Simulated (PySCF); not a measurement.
# SnH2O2 (SMILES [OH][Sn][OH]): levels of theory compared

Aim: a comparison of 3 runs (B3LYP/x2c-SVPall, B3LYP/x2c-TZVPall, B3LYP/x2c-TZVPPall) of SnH2O2. 

The results are computed with PySCF 2.14.0.

## 1. The structure to begin with

SnH2O2 has 5 atoms, charge 0, and is taken as a singlet. As SMILES, `[OH][Sn][OH]`. The coordinates come from a PBE0-D4/def2-TZVP relaxation. This is one conformer, not always the lowest.

Bond lengths: O1–Sn2 1.987 Å, Sn2–O3 1.966 Å, O1–H4 0.960 Å, O3–H5 0.964 Å. Angles: O1–Sn2–O3 91.9°, Sn2–O1–H4 116.9°, Sn2–O3–H5 111.9°.

## 2. A single-point energy at B3LYP/x2c-SVPall (sfX2C) (run 1)

Contents of run.py:

```python
from pyscf import gto, dft

system = gto.M(
    atom='''
O     -0.984300     0.177800    -0.613800
Sn    -0.153700    -0.943900     0.800900
O      1.561800     0.002900     0.636100
H     -1.901200    -0.005600    -0.831400
H      1.527200     0.695100    -0.033300
''',
    verbose=3,
    basis='x2c-svpall',
    spin=0,
    max_memory=1860,
)

mf = dft.RKS(system)
mf.xc = 'b3lyp'
mf = mf.sfx2c1e()
mf.grids.level = 4
mf.conv_tol = 1e-10
mf.kernel()
if not mf.converged:
    mf = mf.newton().run(mf.mo_coeff, mf.mo_occ)

etot = mf.e_tot
print('E = %.10f Eh' % etot)
```

Command:

```
OMP_NUM_THREADS=1 python run.py
```

Standard output:

```text
converged SCF energy = -6327.72239669775
E = -6327.7223966978 Eh
```

Wall time 9.6 s (1 thread of Arm Neoverse V2, shared host); peak memory 0.38 GiB.

## 3. The energy at B3LYP/x2c-TZVPall (sfX2C) (run 2)

Contents of job.py:

```python
from pyscf import gto, dft

mol = gto.Mole()
mol.atom = '''
O     -1.860057     0.335993    -1.159914
Sn    -0.290451    -1.783712     1.513482
O      2.951374     0.005480     1.202055
H     -3.592747    -0.010582    -1.571118
H      2.885990     1.313549    -0.062928
'''
mol.charge = 0
mol.unit = 'bohr'
mol.verbose = 3
mol.basis = 'x2c-tzvpall'
mol.max_memory = 1860
mol.build()

mf = dft.RKS(mol)
mf.xc = 'b3lyp'
mf = mf.sfx2c1e()
mf.grids.level = 4
mf.conv_tol = 1e-10
mf.kernel()
if not mf.converged:
    mf = mf.newton().run(mf.mo_coeff, mf.mo_occ)

e_final = mf.e_tot
print('E = %.10f Eh' % e_final)
```

Command:

```
OMP_NUM_THREADS=1 python job.py
```

Standard output:

```text
converged SCF energy = -6328.61041465467
E = -6328.6104146547 Eh
```

Run time: 23 s. Hardware: 1 thread of Arm Neoverse V2, shared host; peak memory 0.81 GiB.

## 4. The energy at B3LYP/x2c-TZVPPall (sfX2C) (run 3)

Contents of run.py:

```python
from pyscf import gto, dft

molecule = gto.M(
    atom=[
    ('O', (-0.984300, 0.177800, -0.613800)),
    ('Sn', (-0.153700, -0.943900, 0.800900)),
    ('O', (1.561800, 0.002900, 0.636100)),
    ('H', (-1.901200, -0.005600, -0.831400)),
    ('H', (1.527200, 0.695100, -0.033300)),
],
    basis='x2c-tzvppall',
    verbose=3,
    spin=0,
    charge=0,
    max_memory=1860,
)

calc0 = dft.RKS(molecule)
calc0.xc = 'b3lyp'
calc0 = calc0.x2c()
calc0.grids.level = 4
calc0.conv_tol = 1e-10
calc0.kernel()
if not calc0.converged:
    calc0 = calc0.newton().run(calc0.mo_coeff, calc0.mo_occ)

energy = calc0.e_tot
print('E(%s) = %.9f' % ('B3LYP', energy))
```

Command:

```
OMP_NUM_THREADS=1 python run.py
```

Standard output:

```text
converged SCF energy = -6328.61382684619
E(B3LYP) = -6328.613826846
```

It took 28 s on 1 thread of Arm Neoverse V2, shared host; peak memory 1 GiB.

## 5. Overview of the runs

| run | level | energy (Eh) | dipole moment (D) | HOMO energy (eV) | LUMO energy (eV) | wall time |
| --- | --- | --- | --- | --- | --- | --- |
| 1 | B3LYP/x2c-SVPall (sfX2C) | -6327.722397 | 2.35 | -7.08 | -1.95 | 9.6 s |
| 2 | B3LYP/x2c-TZVPall (sfX2C) | -6328.610415 | 2.59 | -7.31 | -2.17 | 23 s |
| 3 | B3LYP/x2c-TZVPPall (sfX2C) | -6328.613827 | 2.54 | -7.31 | -2.17 | 28 s |

## 6. What came out

| quantity | value |
| --- | --- |
| run 3: total energy | -6328.61383 Eh |
| run 3: dipole moment | 2.54 D |
| run 3: HOMO energy | -7.31 eV |
| run 3: LUMO energy | -2.17 eV |
| run 3: HOMO–LUMO gap | 5.14 eV |

In words: The dipole moment (its size) runs from 2.35 D (B3LYP/x2c-SVPall) to 2.59 D (B3LYP/x2c-TZVPall). The HOMO–LUMO gap runs from 5.13 eV (B3LYP/x2c-SVPall) to 5.14 eV (B3LYP/x2c-TZVPall). All runs together took 60 s, the longest 28 s.
